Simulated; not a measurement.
# LiPb: properties of a relaxed candidate

Aim: for this structure of LiPb, compute bands, density of states and charges, tighten the relaxation, test it by its phonons and repeat the electronic structure at other levels of theory.

Computed with an electronic-structure code (DFT PBE, scalar-relativistic, plane waves, PAW, unless a step names another level, unless a step's input says otherwise).

2 further runs of the same task are left out: 2 that didn't finish.

## 1. The starting structure

It takes space group P-6m2 (No. 187, hexagonal). Conventional cell: a = 3.449 Å, b = 3.449 Å, c = 4.670 Å, α = 90.00°, β = 90.00°, γ = 120.00°. Li (site symmetry -6m2) has 6 Pb at 3.07 Å and 6 Li at 3.45 Å as nearest neighbours. Pb (site symmetry -6m2) is surrounded by 6 Li at 3.07 Å and 6 Pb at 3.45 Å.

Structure file:

```xyz
2
Lattice="3.4490 0.0000 0.0000 -1.7245 2.9869 0.0000 0.0000 0.0000 4.6703" Properties=species:S:1:pos:R:3 pbc="T T T"
Li    0.0000    0.0000    0.0000
Pb    0.0000    1.9913    2.3351
```

The cell was relaxed beforehand at this level, from a generated guess; it is a trial structure. At a tolerance of 0.05 Å it has space group P-6m2 (No. 187); it has 24.06 Å³/atom, an uncorrected energy of -0.22 eV/atom over the elements.

## 2. Bands, states and charges

input.yaml reads:

```yaml
crystal:
  lattice:
    - [3.4489765147, 3.0e-09, 0.0]
    - [-1.7244882599, 2.9869012773, 0.0]
    - [0.0, 0.0, 4.6702592933]
  atoms:
    - { symbol: Li, position: [0.0, 0.0, 0.0] }
    - { symbol: Pb, position: [0.3333333333, 0.6666666667, 0.5] }
basis:
  ecutwfc: 420
kpoints:
  mp_grid: { grid: [18, 18, 12] }
  band_path:
    path:
      - [[0.0, 0.0, 0.0], [0.5, 0.0, 0.0], [0.33333333, 0.33333333, 0.0], [0.0, 0.0, 0.0], [0.0, 0.0, 0.5], [0.5, 0.0, 0.5], [0.33333333, 0.33333333, 0.5], [0.0, 0.0, 0.5]]
      - [[0.5, 0.0, 0.5], [0.5, 0.0, 0.0]]
      - [[0.33333333, 0.33333333, 0.5], [0.33333333, 0.33333333, 0.0]]
    npoints: 14
hamiltonian:
  xc: pbe
scf:
  occupations: { method: gaussian, width: 0.1 }
  n_extra_bands: 6
output:
  forces: true
  stress: true
  eigenvalues: true
  populations: true
  dos: { projected: true, de: 0.02, nscf_kmesh: { grid: [22, 22, 15] } }
  bader: true
```

On the command line:

```console
$ dft run input.yaml --threads 1 --pin off --max-ram 2048MiB --backend cpu --events-out ev --progress --plain --runs-dir out
```

The program printed:

```text
Warning: RAYON_NUM_THREADS=1 ignored (pool sized by the plan → 1); use --threads N
scf.n_extra_bands = 6 over 9 filled bands (N_el = 17.0): the run solves 15 bands
Engine: dft, aarch64-unknown-linux-gnu
Pseudopotentials: kind: paw
Pseudopotential: Li, paw, valence charge 3, recommended cutoff 420 eV (normal), Li.paw
Pseudopotential: Pb, paw, valence charge 14, recommended cutoff 420 eV (normal), Pb.paw
Functional definition: PBE
  parameter kappa = 0.804
  parameter beta = 0.06672455060314922
  exchange = pbe_x(kappa = kappa, mu = beta*pi^2/3)
  correlation = pbe_c(beta = beta)
Crystal: 2 atoms, lattice volume = 48.112 Å³
Basis set: ecut = 420 eV, 939 PW (Γ), exchange–correlation on 48×48×64 points (8 copies of the dense FFT grid, shifted against one another)
Bands: 15, of which v1, the nominal top of the filled ones, is band 9 counted from 1 (8 counted from 0)
Symmetry: 12 space group operations
Space group: P-6m2 (ITA 187), of the structure as read, at distance tolerance 3.6e-5 Å
k-points: 259 of 3888 (time reversal used)
Non-local potential: Li, projectors of the file, l = 0: 3, l = 1: 2, l = 2: 1
Non-local potential: Pb, projectors of the file, l = 0: 2, l = 1: 2, l = 2: 2, l = 3: 2
PAW form: soft (Blöchl's): semilocal exchange-correlation on the pseudo side does not see the compensation charge
PAW one-centre angular grid: Li, 110 points (default); XC on 64 Gauss nodes
PAW one-centre angular grid: Pb, 590 points (default); XC on 64 Gauss nodes
Initial density: superposition of atomic densities (neutral atoms: chi_scale 0, normalization atom), corrected by the library's trained network
Initial wavefunctions: pseudopotential atomic-orbital guess
Functional: x = pbe(κ = 0.804, μ = 0.2195149727645171), c = pbe(β = 0.06672455060314922)
SCF iter   1: F=—  HF=-12111.536736 eV  |F-HF|=—  |Δ(HF+E_count)|=         —  Δρ=1.29e-3  dr2=1.69e-3  ethr=1.77e-3  ⟨swp⟩=5.9  Hψ=22041  notcnv=0  defer=3
preconditioner: auto → none  [metal: Δε(μ)=0.031 eV  Ē_g=19.066 eV  σ=0.100 eV  W_gap=0.17  n_scr=8 (ndim 8)  ℏωp=20.7 eV  f_vac=0.000  D(μ)=0.63/eV (n_scr^D=2)  sad-step TF]
SCF iter   2: F=—  HF=-12111.536041 eV  |F-HF|=—  |Δ(HF+E_count)|=   6.95e-4  Δρ=9.60e-4  dr2=1.35e-3  ethr=9.92e-6  ⟨swp⟩=1.9  Hψ=7185  notcnv=0  defer=3
SCF iter   3: F=—  HF=-12111.535818 eV  |F-HF|=—  |Δ(HF+E_count)|=   2.23e-4  Δρ=4.48e-4  dr2=1.35e-4  ethr=7.96e-6  ⟨swp⟩=2.3  Hψ=4363  notcnv=0  defer=3
SCF iter   4: F=—  HF=-12111.535860 eV  |F-HF|=—  |Δ(HF+E_count)|=   4.23e-5  Δρ=1.91e-4  dr2=3.81e-5  ethr=7.97e-7  ⟨swp⟩=1.9  Hψ=3815  notcnv=0  defer=3
SCF iter   5: F=—  HF=-12111.535835 eV  |F-HF|=—  |Δ(HF+E_count)|=   2.50e-5  Δρ=5.27e-5  dr2=2.93e-6  ethr=2.24e-7  ⟨swp⟩=2.5  Hψ=5353  notcnv=0  defer=3
SCF iter   6: F=—  HF=-12111.535834 eV  |F-HF|=—  |Δ(HF+E_count)|=   1.06e-6  Δρ=1.45e-5  dr2=2.11e-7  ethr=1.72e-8  ⟨swp⟩=2.7  Hψ=5347  notcnv=0  defer=3
SCF iter   7: F=-12111.535834 eV  HF=-12111.535834 eV  |F-HF|=2.02e-8  |Δ(HF+E_count)|=   6.53e-8  Δρ=4.54e-6  dr2=2.13e-8  ethr=5.88e-10  ⟨swp⟩=8.4  Hψ=16627  notcnv=0
SCF 1 converged in 7 iterations: F = -12111.535834 eV  dr2 = 2.13e-8
NSCF: frozen V_eff on 129 k-points
NSCF: frozen V_eff on 416 k-points
SCF converged after 7 iterations
Free energy (F): -12111.535834 eV
Harris-Foulkes:  -12111.535834 eV  (|F-HF|=2.02e-8)
Internal energy: -12111.532845 eV  (E = F + TS)
E sigma→0 (E₀):  -12111.534340 eV
Entropy (-TS):   -0.002989 eV (-1.495 meV/atom)
Fermi energy:    7.254255 eV
--- Per-component energies (eV) ---
  E_band       = -158.261788
  E_kinetic    = 311.309232
  E_local      = -1363.691655  (includes V_loc(G=0)·N_el)
  E_nonlocal   = 316.210422
  E_hartree    = 536.759033
  E_xc         = -230.929363
  E_vxc        = -145.711527  (∫ρ·V_xc dr)
  E_paw        = -10427.985215  (= ΣΔE_a)
  E_vpaw       = -349.891050  (= ΣTr[D̂ρ^β])
  E_aug_tail   = 0.000057  (compensation charges beyond the density's cutoff)
  E_ewald      = -1253.205357
  E_smearing   = -0.002989  (= −TS)
  E_closure    = 0.000000  (closes the sum)
  Σ components = -12111.535834   (vs F -12111.535834, Δ=0.00e0)
--- Forces (eV/Å), atoms counted from 1 ---
  atom   1  Li     0.00000000     0.00000000     0.00000000
  atom   2  Pb    -0.00000000     0.00000000     0.00000000
  max |Σ_I F_I| component: 2.08e-17 eV/Å
--- Stress (GPa, compression-positive) ---
        0.000441       0.000000       0.000000
        0.000000       0.000441       0.000000
        0.000000       0.000000      -0.019822
  P = ⅓ Tr σ = -0.0063 GPa (-0.063 kbar)
--- Band table (eV; the first three rows and the last of 259) ---
  k-point 0: bands = ["-39.3421", "-9.5507", "-9.5507", "-9.5383", "-9.3415", "-9.3415", "-3.1733", "5.6269", "8.7466", "13.8797", "13.8797", "17.1367", "17.1367", "17.5120", "17.9008"]
  k-point 1: bands = ["-39.3421", "-9.5506", "-9.5506", "-9.5373", "-9.3417", "-9.3417", "-3.1586", "5.3706", "9.1178", "13.9159", "13.9159", "17.1400", "17.1400", "17.4674", "17.9263"]
  k-point 2: bands = ["-39.3421", "-9.5505", "-9.5505", "-9.5346", "-9.3423", "-9.3423", "-3.1175", "4.8328", "10.0025", "14.0195", "14.0195", "17.1440", "17.1440", "17.3431", "18.0073"]
  k-point 258: bands = ["-39.3388", "-9.4543", "-9.4542", "-9.4343", "-9.4264", "-9.3220", "0.6835", "5.6203", "6.1415", "6.7570", "9.3408", "11.5420", "18.1342", "18.4946", "21.1780"]
--- Löwdin populations: 2 sites ---
  site symbol       q [e]
     0     Li      2.3814
     1     Pb     14.5217
  spilling = 0.005698 (of n_electrons = 17.000000)
--- Bader charges: 2 sites ---
  site symbol  charge [e]  shift [e]
     0     Li      0.8387     0.0007
     1     Pb     -0.8387     0.0007
  estimated error of the sums over rays = 7.6e-5 e
```

Run time: 55 s. Hardware: 1 thread of Arm Neoverse V1, shared host; peak memory 0.47 GiB.

Per atom:

| atom | Löwdin electrons | Bader charge (e) | Bader volume (Å³) |
| --- | --- | --- | --- |
| Li1 | 2.38 | +0.84 | 4.6 |
| Pb2 | 14.52 | -0.84 | 43.5 |

From bands.tsv, the levels nearest the Fermi level at the path's corners, in eV from the Fermi level:

| point | band 7 | band 8 | band 9 | band 10 | band 11 | band 12 |
| --- | --- | --- | --- | --- | --- | --- |
| Γ | -10.43 | -1.63 | 1.49 | 6.62 | 6.62 | 9.88 |
| M | -7.41 | -3.42 | 1.74 | 3.19 | 3.42 | 4.94 |
| K | -6.91 | -1.87 | -1.69 | 2.65 | 4.67 | 5.11 |
| Γ | -10.43 | -1.63 | 1.49 | 6.62 | 6.62 | 9.88 |
| A | -10.19 | -3.81 | 7.30 | 7.30 | 7.57 | 8.18 |
| L | -7.09 | -3.12 | -1.23 | 2.20 | 3.97 | 7.34 |
| H | -6.57 | -1.63 | -1.11 | -0.50 | 2.09 | 4.29 |
| A | -10.19 | -3.81 | 7.30 | 7.30 | 7.57 | 8.18 |
| L | -7.09 | -3.12 | -1.23 | 2.20 | 3.97 | 7.34 |
| M | -7.41 | -3.42 | 1.74 | 3.19 | 3.42 | 4.94 |
| H | -6.57 | -1.63 | -1.11 | -0.50 | 2.09 | 4.29 |
| K | -6.91 | -1.87 | -1.69 | 2.65 | 4.67 | 5.11 |

States per cell in windows of 1 eV, from dos.tsv and pdos.tsv (zero at the Fermi level):

```csv
from,to,total,Li 2s,Pb 6s,Pb 6p
-8,-7,0.78,0.02,0.69,0.07
-7,-6,0.14,0.00,0.14,0.00
-6,-5,0.00,0.00,0.00,0.00
-5,-4,0.00,0.00,0.00,0.00
-4,-3,0.24,0.04,0.00,0.19
-3,-2,0.91,0.08,0.04,0.76
-2,-1,0.95,0.07,0.06,0.77
-1,0,0.88,0.04,0.06,0.74
0,1,0.69,0.02,0.05,0.58
1,2,0.67,0.04,0.05,0.51
2,3,0.90,0.21,0.05,0.42
3,4,1.29,0.27,0.03,0.53
4,5,0.95,0.20,0.01,0.35
5,6,1.09,0.18,0.01,0.25
```

Below -8 eV lie 13 or so more states.

## 3. Tight relaxation for the response runs, on the response runs' mesh and smearing

input.yaml reads:

```yaml
crystal:
  lattice:
    - [3.4489765147, 3.0e-09, 0.0]
    - [-1.7244882599, 2.9869012773, 0.0]
    - [0.0, 0.0, 4.6702592933]
  atoms:
    - { symbol: Li, position: [0.0, 0.0, 0.0] }
    - { symbol: Pb, position: [0.3333333333, 0.6666666667, 0.5] }
basis:
  ecutwfc: 420
kpoints:
  mp_grid: { grid: [18, 18, 12] }
hamiltonian:
  xc: pbe
scf:
  occupations: { method: fermi_dirac, width: 0.15 }
output:
  forces: true
  stress: true
  eigenvalues: true
relax:
  adjacent_minimum: "off"
  f_tol: 0.001
  max_steps: 60
  cell: { stress_tol: 0.01 }
```

On the command line:

```console
$ dft run input.yaml --threads 1 --pin off --max-ram 2048MiB --backend cpu --events-out ev --progress --plain --runs-dir out
```

The program printed, cut to the lines that bear on the results:

```text
Warning: RAYON_NUM_THREADS=1 ignored (pool sized by the plan → 1); use --threads N
[...]
[... 4 set-up lines as earlier in the session ...]
[...]
Crystal: 2 atoms, lattice volume = 48.112 Å³
[...]
--- Relaxed structure (3 steps of the walk, 3 accepted, 1 SCFs on fresh bases) ---
  F+E_penalty+E_count = -12111.56152235 eV   max|allowed force component| = 1.417e-17 eV/Å   (the final SCF, on the basis selected at the relaxed cell)
  cell:  # Å, volume = 48.2491 Å³
    - [3.451764614146674, 2.9746458509189164e-9, 0.0]
    - [-1.7258823096494558, 2.9893158422478874, 0.0]
    - [0.0, 0.0, 4.676019849080966]
  atoms:
    - { symbol: Li, position: [0.0, -2.775557561562891e-17, 0.0] }
    - { symbol: Pb, position: [0.33333333333333337, 0.6666666666666665, 0.5] }
```

Run time: 70 s. Hardware: 1 thread of Arm Neoverse V1, shared host; peak memory 0.49 GiB.

The steps of the relaxation:

| step | E - E(step 1) (eV/cell) | largest force component (eV/Å) | pressure (GPa) | volume (Å³) |
| --- | --- | --- | --- | --- |
| 1 | 0.0000 | 0.0000 | 0.09 | 48.11 |
| 2 | 0.0000 | 0.0000 | -0.01 | 48.26 |
| 3 | 0.0000 | 0.0000 | 0.00 | 48.25 |
| 4 | 0.0000 | 0.0000 | 0.00 | 48.25 |

Step 1 is the start. Step 4 repeats the geometry before it on a plane-wave basis chosen anew for that cell, so its energy need not be comparable with the rows above.

|  | before | after | change |
| --- | --- | --- | --- |
| a (Å) | 3.449 | 3.452 | +0.1 % |
| b (Å) | 3.449 | 3.452 | +0.1 % |
| c (Å) | 4.670 | 4.676 | +0.1 % |
| volume (Å³/atom) | 24.06 | 24.12 | +0.3 % |
| shortest distance (Å) | 3.069 | 3.072 | +0.1 % |
| space group (0.01 Å) | P-6m2 | P-6m2 | same |

The run keeps the 12 symmetry operations of the start, so it could not have lowered the symmetry.

(Continued in part 2 of 3.)
